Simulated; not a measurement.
# Be2Hg: one candidate structure, part 2 of 3

Where does Be2Hg go from the start given, anatase type (I4_1/amd, No. 141)?

DFT PBE, scalar-relativistic, plane waves, PAW. Earlier steps stand in the parts before.

### 3 A loose first relaxation

input.yaml reads:

```yaml
crystal:
  lattice:
    - [-2.0297505484, 2.0297505484, 5.1019938489]
    - [2.0297505484, -2.0297505484, 5.1019938489]
    - [2.0297505484, 2.0297505484, -5.1019938489]
  atoms:
    - { symbol: Be, position: [0.2066, 0.2066, 0.0] }
    - { symbol: Be, position: [0.9566, 0.4566, 0.5] }
    - { symbol: Be, position: [0.5434, 0.0434, 0.5] }
    - { symbol: Be, position: [0.7934, 0.7934, 0.0] }
    - { symbol: Hg, position: [0.0, 0.0, 0.0] }
    - { symbol: Hg, position: [0.75, 0.25, 0.5] }
basis:
  ecutwfc: 420
kpoints:
  mp_grid: { grid: [6, 6, 6] }
hamiltonian:
  xc: pbe
scf:
  occupations: { method: gaussian, width: 0.1 }
  lower_state_search: "off"
output:
  forces: true
  stress: true
  eigenvalues: true
relax:
  adjacent_minimum: "off"
  f_tol: 0.04
  max_steps: 70
  cell: { stress_tol: 0.4 }
```

The run is started by

```
> dft run input.yaml --threads 1 --pin off --max-ram 2560MiB --backend cpu --events-out ev --progress --plain --runs-dir out
```

Output:

```text
Warning: RAYON_NUM_THREADS=1 ignored (pool sized by the plan → 1); use --threads N
basis.fft_grid_basis auto: the FFT boxes are laid along the combinations [[1, 0, 1], [0, 1, 1], [0, 0, 1]] of the cell's own vectors, 4.060, 4.060 and 5.854 Å long. The dense box has 30×30×40 points. Along the cell's own vectors, as sized, it would have 40×40×40, 1.78 times as many. Of the 16 symmetry operations that the crystal satisfies within crystal.symmetry.tolerance (time reversal apart; of a slab, those that keep its plane) the dense box along the cell's own vectors carries 16, and the one as laid loses 14 of those. basis.fft_grid_basis: typed keeps the cell's own vectors: state it where this run's energies or levels are differenced outside the engine with another run's, or held beside a run that keeps those vectors.
Engine: dft, aarch64-unknown-linux-gnu
Pseudopotentials: kind: paw
Pseudopotential: Be, paw, valence charge 2, recommended cutoff 420 eV (normal), Be.paw
Pseudopotential: Hg, paw, valence charge 20, recommended cutoff 420 eV (normal), Hg.paw
Functional definition: PBE
  parameter kappa = 0.804
  parameter beta = 0.06672455060314922
  exchange = pbe_x(kappa = kappa, mu = beta*pi^2/3)
  correlation = pbe_c(beta = beta)
Crystal: 6 atoms, lattice volume = 84.079 Å³
Basis set: ecut = 420 eV, 1653 PW (Γ), FFT grids on a1+a3, a2+a3, a3, exchange–correlation on 60×60×80 points (8 copies of the dense FFT grid, shifted against one another)
Bands: 30, of which v1, the nominal top of the filled ones, is band 24 counted from 1 (23 counted from 0)
Symmetry: 16 space group operations
Space group: I41/amd (ITA 141), of the structure as read, at distance tolerance 4.4e-5 Å
k-points: 30 of 216
Non-local potential: Be, projectors of the file, l = 0: 2, l = 1: 2, l = 2: 1
Non-local potential: Hg, projectors of the file, l = 0: 3, l = 1: 2, l = 2: 2, l = 3: 1
PAW form: soft (Blöchl's): semilocal exchange-correlation on the pseudo side does not see the compensation charge
PAW one-centre angular grid: Be, 110 points (default); XC on 64 Gauss nodes
PAW one-centre angular grid: Hg, 590 points (default); XC on 64 Gauss nodes
Initial density: superposition of atomic densities (neutral atoms: chi_scale 0, normalization atom), corrected by the library's trained network
Initial wavefunctions: pseudopotential atomic-orbital guess
Functional: x = pbe(κ = 0.804, μ = 0.2195149727645171), c = pbe(β = 0.06672455060314922)
SCF iter   1: F=—  HF=-27988.377425 eV  |F-HF|=—  |Δ(HF+E_count)|=         —  Δρ=5.73e-3  dr2=4.27e-2  ethr=1.77e-3  ⟨swp⟩=7.0  Hψ=4346  notcnv=0  defer=2
preconditioner: auto → Kerker (q_TF=auto, 2.485 Å⁻¹)  [metal: Δε(μ)=0.144 eV  Ē_g=11.099 eV  σ=0.100 eV  W_gap=0.49  n_scr=24 (ndim 8)  ℏωp=22.9 eV  f_vac=0.000  D(μ)=1.58/eV (n_scr^D=10)]
SCF iter   2: F=—  HF=-27988.370766 eV  |F-HF|=—  |Δ(HF+E_count)|=   6.66e-3  Δρ=3.27e-3  dr2=1.53e-2  ethr=8.90e-5  ⟨swp⟩=1.2  Hψ=1147  notcnv=0  defer=2
SCF iter   3: F=—  HF=-27988.366667 eV  |F-HF|=—  |Δ(HF+E_count)|=   4.10e-3  Δρ=7.24e-4  dr2=8.58e-4  ethr=3.19e-5  ⟨swp⟩=2.2  Hψ=1240  notcnv=0  defer=2
SCF iter   4: F=—  HF=-27988.366442 eV  |F-HF|=—  |Δ(HF+E_count)|=   2.25e-4  Δρ=1.96e-4  dr2=5.55e-5  ethr=1.79e-6  ⟨swp⟩=2.2  Hψ=1105  notcnv=0  defer=2
SCF iter   5: F=—  HF=-27988.366513 eV  |F-HF|=—  |Δ(HF+E_count)|=   7.08e-5  Δρ=7.92e-5  dr2=7.38e-6  ethr=1.16e-7  ⟨swp⟩=2.5  Hψ=1312  notcnv=0  defer=2
SCF iter   6: F=—  HF=-27988.366516 eV  |F-HF|=—  |Δ(HF+E_count)|=   3.24e-6  Δρ=2.10e-5  dr2=3.53e-7  ethr=1.54e-8  ⟨swp⟩=2.3  Hψ=1319  notcnv=0  defer=2
SCF iter   7: F=-27988.366516 eV  HF=-27988.366516 eV  |F-HF|=3.95e-9  |Δ(HF+E_count)|=   2.85e-7  Δρ=6.64e-6  dr2=3.22e-8  ethr=2.08e-10  ⟨swp⟩=9.3  Hψ=4060  notcnv=0
SCF 1 converged in 7 iterations: F = -27988.366516 eV  dr2 = 3.22e-8
relax step   1: F+E_penalty+E_count = -27988.36651646 eV  Δ(F+E_penalty+E_count) = +0.000e0 eV  max|allowed force component| = 9.061e-1 eV/Å  Δτ_max = 0.0000 Å  P = +44.361 GPa  Ω = 84.079 Å³  (7 SCF iters, dr2 threshold 1.00e-7 eV, accepted)
Crystal: 6 atoms, lattice volume = 94.826 Å³
Basis set: ecut = 420 eV, 1821 PW (Γ), FFT grids on a1+a3, a2+a3, a3, exchange–correlation on 60×60×80 points (8 copies of the dense FFT grid, shifted against one another)
Initial density: handed on by an earlier stage of this run
Initial wavefunctions: those handed on with the density
iter 1 solved again at ethr=4.25e-4 eV; its pass at ethr=3.10e-3 eV (dr2=2.04e-1 eV) is discarded
SCF iter   1: F=—  HF=-27990.668008 eV  |F-HF|=—  |Δ(HF+E_count)|=         —  Δρ=1.23e-2  dr2=2.08e-1  ethr=4.25e-4  ⟨swp⟩=1.0  Hψ=5030  notcnv=0
preconditioner: auto → LDOS  [metal: Δε(μ)=0.071 eV  Ē_g=10.678 eV  σ=0.100 eV  W_gap=0.36  n_scr=32 (ndim 8)  ℏωp=21.6 eV  f_vac=0.017  D(μ)=1.42/eV (n_scr^D=10)  β→1.0]
SCF iter   2: F=—  HF=-27990.646828 eV  |F-HF|=—  |Δ(HF+E_count)|=   2.12e-2  Δρ=1.33e-2  dr2=1.68e-1  ethr=4.25e-4  ⟨swp⟩=3.2  Hψ=1822  notcnv=0
preconditioner: auto → Kerker (q_TF=auto, 2.436 Å⁻¹)  [metal: Δε(μ)=0.032 eV  Ē_g=10.291 eV  σ=0.100 eV  W_gap=0.18  n_scr=32 (ndim 8)  ℏωp=21.6 eV  f_vac=0.006  D(μ)=1.51/eV (n_scr^D=10)  β→0.5]
SCF iter   3: F=—  HF=-27990.598615 eV  |F-HF|=—  |Δ(HF+E_count)|=   4.82e-2  Δρ=2.78e-3  dr2=5.93e-3  ethr=3.51e-4  ⟨swp⟩=2.0  Hψ=1743  notcnv=0  defer=35
SCF iter   4: F=—  HF=-27990.597429 eV  |F-HF|=—  |Δ(HF+E_count)|=   1.19e-3  Δρ=4.67e-4  dr2=3.77e-4  ethr=1.24e-5  ⟨swp⟩=2.6  Hψ=1281  notcnv=0  defer=35
SCF iter   5: F=—  HF=-27990.597585 eV  |F-HF|=—  |Δ(HF+E_count)|=   1.57e-4  Δρ=2.00e-4  dr2=4.65e-5  ethr=7.85e-7  ⟨swp⟩=2.0  Hψ=1340  notcnv=0  defer=35
SCF iter   6: F=—  HF=-27990.597595 eV  |F-HF|=—  |Δ(HF+E_count)|=   1.00e-5  Δρ=6.25e-5  dr2=5.80e-6  ethr=9.69e-8  ⟨swp⟩=2.0  Hψ=1335  notcnv=0  defer=35
SCF iter   7: F=-27990.597595 eV  HF=-27990.597595 eV  |F-HF|=4.19e-8  |Δ(HF+E_count)|=   1.06e-7  Δρ=1.02e-5  dr2=1.37e-7  ethr=1.25e-9  ⟨swp⟩=7.1  Hψ=4128  notcnv=0
SCF 2 converged in 7 iterations: F = -27990.597595 eV  dr2 = 1.37e-7
relax step   2: F+E_penalty+E_count = -27990.59759536 eV  Δ(F+E_penalty+E_count) = -2.231e0 eV  max|allowed force component| = 3.160e-1 eV/Å  Δτ_max = 0.0006 Å  P = +22.952 GPa  Ω = 94.826 Å³  energy of the carried Pulay correction = -3.407e-3 eV  (7 SCF iters, dr2 threshold 6.00e-7 eV, accepted)
Crystal: 6 atoms, lattice volume = 106.172 Å³
Basis set: ecut = 420 eV, 2083 PW (Γ), FFT grids on a1+a3, a2+a3, a3, exchange–correlation on 60×60×80 points (8 copies of the dense FFT grid, shifted against one another)
iter 1 solved again at ethr=3.69e-4 eV; its pass at ethr=3.10e-3 eV (dr2=1.77e-1 eV) is discarded
SCF iter   1: F=—  HF=-27991.784068 eV  |F-HF|=—  |Δ(HF+E_count)|=         —  Δρ=1.07e-2  dr2=1.85e-1  ethr=3.69e-4  ⟨swp⟩=1.1  Hψ=4632  notcnv=0
preconditioner: auto → LDOS  [metal: Δε(μ)=0.078 eV  Ē_g=10.049 eV  σ=0.100 eV  W_gap=0.41  n_scr=32 (ndim 8)  ℏωp=20.4 eV  f_vac=0.033  D(μ)=1.97/eV (n_scr^D=10)  β→1.0]
SCF iter   2: F=—  HF=-27991.756637 eV  |F-HF|=—  |Δ(HF+E_count)|=   2.74e-2  Δρ=1.11e-2  dr2=1.24e-1  ethr=3.69e-4  ⟨swp⟩=2.7  Hψ=1682  notcnv=0
SCF iter   3: F=—  HF=-27991.723627 eV  |F-HF|=—  |Δ(HF+E_count)|=   3.30e-2  Δρ=1.88e-3  dr2=4.77e-3  ethr=2.59e-4  ⟨swp⟩=2.0  Hψ=1748  notcnv=0  defer=31
SCF iter   4: F=—  HF=-27991.722474 eV  |F-HF|=—  |Δ(HF+E_count)|=   1.15e-3  Δρ=2.98e-4  dr2=9.89e-5  ethr=9.95e-6  ⟨swp⟩=2.1  Hψ=1340  notcnv=0  defer=31
SCF iter   5: F=—  HF=-27991.722608 eV  |F-HF|=—  |Δ(HF+E_count)|=   1.34e-4  Δρ=5.98e-5  dr2=3.63e-6  ethr=2.06e-7  ⟨swp⟩=2.7  Hψ=1397  notcnv=0  defer=31
SCF iter   6: F=-27991.722609 eV  HF=-27991.722609 eV  |F-HF|=1.86e-8  |Δ(HF+E_count)|=   8.76e-7  Δρ=8.14e-6  dr2=8.56e-8  ethr=1.25e-9  ⟨swp⟩=7.9  Hψ=3955  notcnv=0
SCF 3 converged in 6 iterations: F = -27991.722609 eV  dr2 = 8.56e-8
relax step   3: F+E_penalty+E_count = -27991.72260868 eV  Δ(F+E_penalty+E_count) = -1.125e0 eV  max|allowed force component| = 1.539e-2 eV/Å  Δτ_max = 0.0119 Å  P = +9.586 GPa  Ω = 106.172 Å³  energy of the carried Pulay correction = -6.590e-3 eV  (6 SCF iters, dr2 threshold 6.00e-7 eV, accepted)
[... from here on, the SCF cycles and remarks between the steps are left out ...]
relax step   4: F+E_penalty+E_count = -27992.10942828 eV  Δ(F+E_penalty+E_count) = -3.868e-1 eV  max|allowed force component| = 1.577e-1 eV/Å  Δτ_max = 0.0431 Å  P = +2.924 GPa  Ω = 115.047 Å³  energy of the carried Pulay correction = -8.830e-3 eV  (6 SCF iters, dr2 threshold 6.00e-7 eV, accepted)
relax step   5: F+E_penalty+E_count = -27992.25977900 eV  Δ(F+E_penalty+E_count) = -1.504e-1 eV  max|allowed force component| = 1.888e-1 eV/Å  Δτ_max = 0.0841 Å  P = +0.649 GPa  Ω = 118.571 Å³  energy of the carried Pulay correction = -9.667e-3 eV  (6 SCF iters, dr2 threshold 6.00e-7 eV, accepted)
relax step   6: F+E_penalty+E_count = -27992.32333571 eV  Δ(F+E_penalty+E_count) = -6.356e-2 eV  max|allowed force component| = 6.696e-2 eV/Å  Δτ_max = 0.1009 Å  P = -1.117 GPa  Ω = 120.611 Å³  energy of the carried Pulay correction = -1.014e-2 eV  (6 SCF iters, dr2 threshold 6.00e-7 eV, accepted)
relax step   7: F+E_penalty+E_count = -27992.33175648 eV  Δ(F+E_penalty+E_count) = -8.421e-3 eV  max|allowed force component| = 1.948e-2 eV/Å  Δτ_max = 0.0282 Å  P = -0.930 GPa  Ω = 119.595 Å³  energy of the carried Pulay correction = -9.905e-3 eV  (5 SCF iters, dr2 threshold 6.00e-7 eV, accepted)
relax step   8: F+E_penalty+E_count = -27992.33436324 eV  Δ(F+E_penalty+E_count) = -2.607e-3 eV  max|allowed force component| = 4.281e-2 eV/Å  Δτ_max = 0.0008 Å  P = +0.546 GPa  Ω = 117.594 Å³  energy of the carried Pulay correction = -9.438e-3 eV  (5 SCF iters, dr2 threshold 6.00e-7 eV, accepted)
relax step   9: F+E_penalty+E_count = -27992.33622946 eV  Δ(F+E_penalty+E_count) = -1.866e-3 eV  max|allowed force component| = 4.475e-4 eV/Å  Δτ_max = 0.0003 Å  P = -0.002 GPa  Ω = 118.135 Å³  energy of the carried Pulay correction = -9.565e-3 eV  (4 SCF iters, dr2 threshold 6.00e-7 eV, accepted)
relax step  10: F+E_penalty+E_count = -27992.54227281 eV  Δ(F+E_penalty+E_count) = -2.060e-1 eV  max|allowed force component| = 8.269e-3 eV/Å  Δτ_max = 0.0000 Å  P = +2.376 GPa  Ω = 118.135 Å³  stress off target by 5.66e0 GPa  SCF on the basis re-selected at this cell (its energy is not comparable with the rows above)  (6 SCF iters)
relax step  11: F+E_penalty+E_count = -27992.67642390 eV  Δ(F+E_penalty+E_count) = -1.342e-1 eV  max|allowed force component| = 2.057e-3 eV/Å  Δτ_max = 0.0695 Å  P = +1.643 GPa  Ω = 119.259 Å³  energy of the carried Pulay correction = -2.531e-4 eV  (6 SCF iters, dr2 threshold 6.00e-7 eV, accepted)
relax step  12: F+E_penalty+E_count = -27992.82355711 eV  Δ(F+E_penalty+E_count) = -1.471e-1 eV  max|allowed force component| = 6.682e-2 eV/Å  Δτ_max = 0.0557 Å  P = +0.759 GPa  Ω = 120.372 Å³  energy of the carried Pulay correction = -5.198e-4 eV  (6 SCF iters, dr2 threshold 6.00e-7 eV, accepted)
relax step  13: F+E_penalty+E_count = -27992.99618902 eV  Δ(F+E_penalty+E_count) = -1.726e-1 eV  max|allowed force component| = 5.251e-2 eV/Å  Δτ_max = 0.0657 Å  P = +0.553 GPa  Ω = 119.928 Å³  energy of the carried Pulay correction = -4.393e-4 eV  (6 SCF iters, dr2 threshold 6.00e-7 eV, accepted)
relax step  14: F+E_penalty+E_count = -27993.14410344 eV  Δ(F+E_penalty+E_count) = -1.479e-1 eV  max|allowed force component| = 1.529e-1 eV/Å  Δτ_max = 0.0462 Å  P = -0.047 GPa  Ω = 119.147 Å³  energy of the carried Pulay correction = -2.890e-4 eV  (6 SCF iters, dr2 threshold 6.00e-7 eV, accepted)
relax step  15: F+E_penalty+E_count = -27993.24357419 eV  Δ(F+E_penalty+E_count) = -9.947e-2 eV  max|allowed force component| = 1.883e-1 eV/Å  Δτ_max = 0.0309 Å  P = -0.527 GPa  Ω = 116.901 Å³  energy of the carried Pulay correction = +1.398e-4 eV  (6 SCF iters, dr2 threshold 6.00e-7 eV, accepted)
relax step  16: F+E_penalty+E_count = -27992.66201480 eV  Δ(F+E_penalty+E_count) = +5.816e-1 eV  max|allowed force component| = 1.241e0 eV/Å  Δτ_max = 0.1476 Å  P = -2.349 GPa  Ω = 117.186 Å³  energy of the carried Pulay correction = +6.529e-5 eV  (7 SCF iters, dr2 threshold 6.00e-7 eV, rejected (line search))
relax step  17: F+E_penalty+E_count = -27993.27929181 eV  Δ(F+E_penalty+E_count) = -3.572e-2 eV  max|allowed force component| = 9.820e-2 eV/Å  Δτ_max = 0.0079 Å  P = +0.310 GPa  Ω = 112.553 Å³  energy of the carried Pulay correction = +8.508e-4 eV  (9 SCF iters, accepted)
relax step  18: F+E_penalty+E_count = -27993.28272069 eV  Δ(F+E_penalty+E_count) = -3.429e-3 eV  max|allowed force component| = 5.761e-3 eV/Å  Δτ_max = 0.0075 Å  P = -0.053 GPa  Ω = 112.564 Å³  energy of the carried Pulay correction = +8.469e-4 eV  (5 SCF iters, dr2 threshold 6.00e-7 eV, accepted)
relax step  19: F+E_penalty+E_count = -27993.32051629 eV  Δ(F+E_penalty+E_count) = -3.780e-2 eV  max|allowed force component| = 5.226e-3 eV/Å  Δτ_max = 0.0000 Å  P = +0.468 GPa  Ω = 112.564 Å³  stress off target by 1.37e0 GPa  SCF on the basis re-selected at this cell (its energy is not comparable with the rows above)  (6 SCF iters)
relax step  20: F+E_penalty+E_count = -27993.32506577 eV  Δ(F+E_penalty+E_count) = -4.549e-3 eV  max|allowed force component| = 1.841e-2 eV/Å  Δτ_max = 0.0057 Å  P = +0.022 GPa  Ω = 112.860 Å³  energy of the carried Pulay correction = -8.138e-5 eV  (5 SCF iters, dr2 threshold 6.00e-7 eV, accepted)
iter 1 solved again at ethr=4.89e-7 eV; its pass at ethr=3.10e-3 eV (dr2=2.35e-4 eV) is discarded
SCF iter   1: F=—  HF=-27993.324951 eV  |F-HF|=—  |Δ(HF+E_count)|=         —  Δρ=1.13e-4  dr2=4.38e-7  ethr=4.89e-7  ⟨swp⟩=3.0  Hψ=6404  notcnv=0
preconditioner: auto → Kerker (q_TF=auto, 2.366 Å⁻¹)  [metal: Δε(μ)=0.031 eV  Ē_g=8.993 eV  σ=0.100 eV  W_gap=0.17  n_scr=24 (ndim 8)  ℏωp=19.8 eV  f_vac=0.000  D(μ)=2.22/eV (n_scr^D=12)]
SCF iter   2: F=—  HF=-27993.325095 eV  |F-HF|=—  |Δ(HF+E_count)|=   1.44e-4  Δρ=5.76e-5  dr2=1.48e-7  ethr=9.12e-10  ⟨swp⟩=2.0  Hψ=1378  notcnv=0
SCF iter   3: F=—  HF=-27993.325140 eV  |F-HF|=—  |Δ(HF+E_count)|=   4.50e-5  Δρ=2.86e-6  dr2=1.51e-8  ethr=3.07e-10  ⟨swp⟩=1.7  Hψ=942  notcnv=0
SCF iter   4: F=-27993.325140 eV  HF=-27993.325140 eV  |F-HF|=7.31e-9  |Δ(HF+E_count)|=   2.89e-8  Δρ=1.24e-6  dr2=2.35e-9  ethr=8.00e-12  ⟨swp⟩=5.6  Hψ=3536  notcnv=0
SCF 21 converged in 4 iterations: F = -27993.325140 eV  dr2 = 2.35e-9
relax step  21: F+E_penalty+E_count = -27993.32513962 eV  Δ(F+E_penalty+E_count) = -7.385e-5 eV  max|allowed force component| = 1.838e-2 eV/Å  Δτ_max = 0.0000 Å  P = +0.022 GPa  Ω = 112.860 Å³  stress off target by 6.56e-2 GPa  SCF on the basis re-selected at this cell (its energy is not comparable with the rows above)  (4 SCF iters)
basis re-selected at this cell: Δ(F+E_penalty+E_count) = -7.385e-5 eV, ΔP = -0.000 GPa vs the last step (what re-selecting the basis moved, of the pressure what is left beyond the Pulay correction that the steps carried, after the strain that the cell walked since its last selection, with what the two solves' SCF thresholds leave and, on support functions, any second-order correction that the steps lacked; it is no measure of the basis error at this ecutwfc). This SCF's stress stands 6.56e-2 GPa from its target on what of the cell is left free (relax.cell.stress_tol is 4.00e-1 GPa) and its largest allowed force component is 1.84e-2 eV/Å (relax.f_tol is 4.00e-2 eV/Å): within both
SCF converged after 4 iterations
Free energy (F): -27993.325140 eV
Harris-Foulkes:  -27993.325140 eV  (|F-HF|=7.31e-9)
Internal energy: -27993.314065 eV  (E = F + TS)
E sigma→0 (E₀):  -27993.319602 eV
Entropy (-TS):   -0.011075 eV (-1.846 meV/atom)
Fermi energy:    7.389492 eV
--- Per-component energies (eV) ---
  E_band       = -1074.719909
  E_kinetic    = 1276.415201
  E_local      = -7272.434508  (includes V_loc(G=0)·N_el)
  E_nonlocal   = 156.181664
  E_hartree    = 3123.882098
  E_xc         = -516.126066
  E_vxc        = -603.012281  (∫ρ·V_xc dr)
  E_paw        = -20121.282648  (= ΣΔE_a)
  E_vpaw       = -879.637977  (= ΣTr[D̂ρ^β])
  E_aug_tail   = 0.001825  (compensation charges beyond the density's cutoff)
  E_ewald      = -4639.951630
  E_smearing   = -0.011075  (= −TS)
  E_closure    = 0.000000  (closes the sum)
  Σ components = -27993.325140   (vs F -27993.325140, Δ=0.00e0)
--- Forces (eV/Å), atoms counted from 1 ---
  atom   1  Be    -0.00000000     0.00000000     0.01838298
  atom   2  Be    -0.00000000    -0.00000000     0.01838298
  atom   3  Be     0.00000000    -0.00000000    -0.01838298
  atom   4  Be     0.00000000    -0.00000000    -0.01838298
  atom   5  Hg     0.00000000     0.00000000     0.00000000
  atom   6  Hg     0.00000000    -0.00000000     0.00000000
  max |Σ_I F_I| component: 8.67e-18 eV/Å
--- Stress (GPa, compression-positive) ---
        0.000713       0.000000       0.000000
        0.000000       0.000713      -0.000000
        0.000000       0.000000       0.065589
  P = ⅓ Tr σ = 0.0223 GPa (0.223 kbar)
--- Band table (eV; the first three rows and the last of 30) ---
  k-point 0: bands = ["-108.3800", "-108.3800", "-56.8467", "-56.8466", "-56.7328", "-56.7328", "-56.7328", "-56.7328", "-1.5930", "-0.5757", "-0.5371", "-0.4780", "-0.4447", "-0.4447", "-0.3096", "-0.2611", "-0.2611", "0.2051", "0.2207", "0.7002", "1.9439", "7.7537", "7.7895", "7.7895", "9.0387", "9.0387", "10.2242", "12.8363", "12.8662", "13.2916"]
  k-point 1: bands = ["-108.3799", "-108.3799", "-56.8467", "-56.8465", "-56.7331", "-56.7331", "-56.7331", "-56.7331", "-1.4127", "-0.6108", "-0.5064", "-0.5039", "-0.3514", "-0.3368", "-0.3313", "-0.2847", "0.0520", "0.1186", "0.1877", "1.1315", "2.4265", "6.5621", "7.0911", "7.8928", "8.1286", "8.1921", "10.4987", "11.4595", "12.4789", "12.8489"]
  k-point 2: bands = ["-108.3799", "-108.3799", "-56.8466", "-56.8465", "-56.7338", "-56.7338", "-56.7338", "-56.7338", "-1.1260", "-0.7756", "-0.5403", "-0.5289", "-0.4064", "-0.3396", "-0.0854", "-0.0804", "-0.0095", "-0.0089", "1.3523", "2.2940", "3.4829", "5.2551", "6.2576", "6.7039", "6.9315", "7.6839", "9.7997", "10.4050", "10.5245", "11.4544"]
  k-point 29: bands = ["-108.3800", "-108.3800", "-56.8466", "-56.8466", "-56.7328", "-56.7328", "-56.7327", "-56.7327", "-1.0426", "-1.0426", "-0.5318", "-0.5318", "-0.5113", "-0.5113", "-0.1998", "-0.1998", "-0.1834", "-0.1834", "0.2129", "0.2129", "4.5420", "4.5420", "7.3322", "7.3322", "10.2304", "10.2304", "12.1197", "12.1197", "12.6650", "12.6650"]
--- Relaxed structure (18 steps of the walk, 17 accepted, 3 SCFs on fresh bases) ---
  F+E_penalty+E_count = -27993.32513962 eV   max|allowed force component| = 1.838e-2 eV/Å   (the final SCF, on the basis selected at the relaxed cell)
  cell:  # Å, volume = 112.8602 Å³
    - [-1.9013183688130744, 1.9013183688130744, 7.804966175269628]
    - [1.9013183688130744, -1.9013183688130744, 7.804966175269628]
    - [1.9013183688130744, 1.9013183688130744, -7.804966175269628]
  atoms:
    - { symbol: Be, position: [0.15496722683025324, 0.15496722683025324, -2.506863413948821e-34] }
    - { symbol: Be, position: [0.9049672268302533, 0.4049672268302532, 0.5000000000000001] }
    - { symbol: Be, position: [0.5950327731697469, 0.09503277316974683, 0.5000000000000001] }
    - { symbol: Be, position: [0.8450327731697467, 0.8450327731697467, 5.368862715808123e-34] }
    - { symbol: Hg, position: [-1.7443166526756864e-19, -1.7443166526756874e-19, -2.8724968123174256e-34] }
    - { symbol: Hg, position: [0.7500000000000002, 0.25000000000000006, 0.5000000000000001] }
```

Wall time 2.4 min (1 thread of Arm Neoverse V1, shared host); peak memory 0.4 GiB.

The steps of the relaxation:

| step | energy from step 1 (eV/cell) | largest force component (eV/Å) | pressure (GPa) | volume (Å³) |
| --- | --- | --- | --- | --- |
| 1 | 0.0000 | 0.9061 | 44.36 | 84.08 |
| 2 | -2.2311 | 0.3160 | 22.95 | 94.83 |
| 3 | -3.3561 | 0.0154 | 9.59 | 106.17 |
| 4 | -3.7429 | 0.1577 | 2.92 | 115.05 |
| 5 | -3.8933 | 0.1888 | 0.65 | 118.57 |
| 6 | -3.9568 | 0.0670 | -1.12 | 120.61 |
| 7 | -3.9652 | 0.0195 | -0.93 | 119.60 |
| 8 | -3.9678 | 0.0428 | 0.55 | 117.59 |
| 9 | -3.9697 | 0.0004 | 0.00 | 118.13 |
| 10 | -4.1758 | 0.0083 | 2.38 | 118.13 |
| 11 | -4.3099 | 0.0021 | 1.64 | 119.26 |
| 12 | -4.4570 | 0.0668 | 0.76 | 120.37 |
| 13 | -4.6297 | 0.0525 | 0.55 | 119.93 |
| 14 | -4.7776 | 0.1529 | -0.05 | 119.15 |
| 15 | -4.8771 | 0.1883 | -0.53 | 116.90 |
| 16 | -4.2955 | 1.2414 | -2.35 | 117.19 |
| 17 | -4.9128 | 0.0982 | 0.31 | 112.55 |
| 18 | -4.9162 | 0.0058 | -0.05 | 112.56 |
| 19 | -4.9540 | 0.0052 | 0.47 | 112.56 |
| 20 | -4.9586 | 0.0184 | 0.02 | 112.86 |
| 21 | -4.9586 | 0.0184 | 0.02 | 112.86 |

Step 1 is the start. Steps 10, 19, 21 each repeat the geometry before them on a plane-wave basis chosen anew, so the energy can jump there without any move. Step 16 was tried and not accepted.

Lengths and angles in the start's conventional setting:

|  | before | after | change |
| --- | --- | --- | --- |
| a (Å) | 4.060 | 3.803 | -6.3 % |
| b (Å) | 4.060 | 3.803 | -6.3 % |
| c (Å) | 10.204 | 15.610 | +53.0 % |
| volume (Å³/atom) | 14.01 | 18.81 | +34.2 % |
| shortest distance (Å) | 2.077 | 2.119 | +2.0 % |
| space group (0.01 Å) | I4_1/amd | I4_1/amd | same |

The run keeps the 16 symmetry operations of the start, so it could not have lowered the symmetry.

[end of part 2 of 3]
